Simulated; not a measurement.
# BLYP/STO-3G run of NH3S (Thiohydroxylamine)

Aim: the electronic atomisation energy of NH3S (Thiohydroxylamine) at BLYP/STO-3G, from 4 runs. 

The calculation is run with an electronic-structure code.

57 further runs of the same task are left out: 2 that didn't finish, 55 set aside as unsound or not needed.

### Step 1. The molecule

The species is NH3S (5 atoms), meant as a singlet with charge 0. As SMILES, `NS`. The coordinates come from a GFN2-xTB relaxation. This is one conformer, not always the lowest.

Bond lengths: N1–S2 1.719 Å, N1–H3 1.015 Å, N1–H4 1.015 Å, S2–H5 1.338 Å. Angles: N1–S2–H5 95.5°, S2–N1–H3 109.8°, S2–N1–H4 109.7°, H3–N1–H4 108.9°.

### Step 2. A single-point energy at BLYP/STO-3G

File run.yaml:

```yaml
crystal:
  periodic: [false, false, false]
  atoms:
    - {symbol: N, position_ang: [-0.162760, -0.507400, -0.231700]}
    - {symbol: S, position_ang: [0.168270, 0.954370, 0.610330]}
    - {symbol: H, position_ang: [0.015040, -1.300690, 0.375430]}
    - {symbol: H, position_ang: [-1.135990, -0.524720, -0.519210]}
    - {symbol: H, position_ang: [1.115440, 1.378440, -0.234860]}
basis:
  gaussian: {orbitals: STO-3G}
hamiltonian: {xc: {name: BLYP}}
accuracy: high
```

Launch:

```console
$ dft run run.yaml --threads 1 --pin off --max-ram 2610MiB --events-out events.jsonl --progress --plain --runs-dir runs
```

The program printed:

```text
Warning: RAYON_NUM_THREADS=1 ignored (pool sized by the plan → 1); use --threads N
Functional definition: BLYP
  name "BLYP"
  parameter beta = 0.0042
  parameter a = 0.04918
  parameter b = 0.132
  parameter c = 0.2533
  parameter d = 0.349
  exchange = b88_x(beta = beta)
  correlation = lyp_c(a = a, b = b, c = c, d = d)
289 factors; integrals over basis functions are off by at most 1.1e-8 eV
mean field evaluation 1: about -12230.3113 eV, gradient 1.3e1 eV
mean field evaluation 2: about -12229.8969 eV, gradient 1.8e1 eV
mean field evaluation 4: about -12230.8635 eV, gradient 1.6e-1 eV
mean field evaluation 8: about -12230.8323 eV, gradient 8.6e-4 eV
mean field evaluation 16: about -12230.8323 eV, gradient 1.2e-8 eV
mean field -12230.83226676 eV, -449.4747954475 hartree, gradient 1.2e-8 eV, S^2 0.000000; 0 other end points of the search recorded, 0 dependent functions left out
reference -12230.83230121 eV, -449.4747967136 hartree; 13, 13 occupied and 4, 4 virtual orbitals, 289 factors
Total energy: -12230.83230121 eV, -449.4747967136 hartree
```

Wall time 0.86 s (1 thread of Arm Neoverse V1, shared host).

### Step 3. The H atom

File molecule.yaml:

```yaml
crystal:
  periodic: [false, false, false]
  atoms:
    - {symbol: H, position_ang: [0.000000, 0.000000, 0.000000]}
basis:
  gaussian: {orbitals: STO-3G}
magnetization: {spin_polarized: true, initial_magnetization: 1}
hamiltonian: {xc: {name: BLYP}}
accuracy: high
```

Launch:

```console
$ dft run molecule.yaml --threads 1 --pin off --max-ram 2610MiB --events-out events.jsonl --progress --plain --runs-dir runs
```

The program printed:

```text
Warning: RAYON_NUM_THREADS=1 ignored (pool sized by the plan → 1); use --threads N
Functional definition: BLYP
  name "BLYP"
  parameter beta = 0.0042
  parameter a = 0.04918
  parameter b = 0.132
  parameter c = 0.2533
  parameter d = 0.349
  exchange = b88_x(beta = beta)
  correlation = lyp_c(a = a, b = b, c = c, d = d)
1 factors; integrals over basis functions are off by at most 4.6e-10 eV
mean field evaluation 1: about -12.5918 eV, gradient 0.0e0 eV
mean field evaluation 2: about -12.5918 eV, gradient 0.0e0 eV
mean field -12.59181263 eV, -0.4627405790 hartree, gradient 0.0e0 eV, S^2 0.750000; 0 other end points of the search recorded, 0 dependent functions left out
reference -12.59183075 eV, -0.4627412451 hartree; 1, 0 occupied and 0, 1 virtual orbitals, 1 factors
Total energy: -12.59183075 eV, -0.4627412451 hartree
```

It took 0.08 s on 1 thread of Arm Neoverse V1, shared host.

### Step 4. The N atom, same level

File job.yaml:

```yaml
crystal:
  periodic: [false, false, false]
  atoms:
    - {symbol: "N", position_ang: [0.000000, 0.000000, 0.000000]}
basis:
  gaussian:
    orbitals: STO-3G
magnetization:
  spin_polarized: true
  initial_magnetization: 3
hamiltonian:
  xc: {name: BLYP}
accuracy: high
```

Run the same way, it converges to -53.86051 Eh (log not shown).

### Step 5. The S atom at the same level

File molecule.yaml:

```yaml
crystal:
  periodic: [false, false, false]
  atoms:
    - {symbol: S, position_ang: [0.000000, 0.000000, 0.000000]}
basis:
  gaussian:
    orbitals: STO-3G
magnetization:
  spin_polarized: true
  initial_magnetization: 2
hamiltonian:
  xc: {name: BLYP}
accuracy: high
```

Launch:

```console
$ dft run molecule.yaml --threads 1 --pin off --max-ram 2610MiB --events-out events.jsonl --progress --plain --runs-dir runs
```

The program printed:

```text
Warning: RAYON_NUM_THREADS=1 ignored (pool sized by the plan → 1); use --threads N
Functional definition: BLYP
  name "BLYP"
  parameter beta = 0.0042
  parameter a = 0.04918
  parameter b = 0.132
  parameter c = 0.2533
  parameter d = 0.349
  exchange = b88_x(beta = beta)
  correlation = lyp_c(a = a, b = b, c = c, d = d)
42 factors; integrals over basis functions are off by at most 2.4e-9 eV
mean field evaluation 1: about -10711.1633 eV, gradient 1.6e-1 eV
mean field evaluation 2: about -10711.1633 eV, gradient 4.5e-3 eV
mean field evaluation 4: about -10711.1633 eV, gradient 1.2e-7 eV
mean field evaluation 8: about -10711.1634 eV, gradient 2.9e-2 eV
mean field evaluation 16: about -10711.1632 eV, gradient 2.7e-1 eV
mean field -10711.16327974 eV, -393.6279902434 hartree, gradient 2.1e-10 eV, S^2 2.000000; 2 other end points of the search recorded, 0 dependent functions left out
reference -10711.16330145 eV, -393.6279910411 hartree; 9, 7 occupied and 0, 2 virtual orbitals, 42 factors
Total energy: -10711.16330145 eV, -393.6279910411 hartree
```

It took 0.48 s on 1 thread of Arm Neoverse V1, shared host.

### Step 6. Results

Level: BLYP/STO-3G.

| quantity | value |
| --- | --- |
| molecule: total energy | -449.47480 Eh |
| H atom: total energy | -0.46274 Eh |
| H atom: ⟨S²⟩ | 0.750 |
| N atom: total energy | -53.86051 Eh |
| N atom: ⟨S²⟩ | 3.750 |
| S atom: total energy | -393.62799 Eh |
| S atom: ⟨S²⟩ | 2.000 |
| electronic atomisation energy | 16.274 eV |

In words: Taking the molecule apart into free atoms costs 16.27 eV (1570 kJ/mol), before zero-point energy and without spin-orbit coupling. In a minimal basis such a difference can be off by several eV, whatever the method.
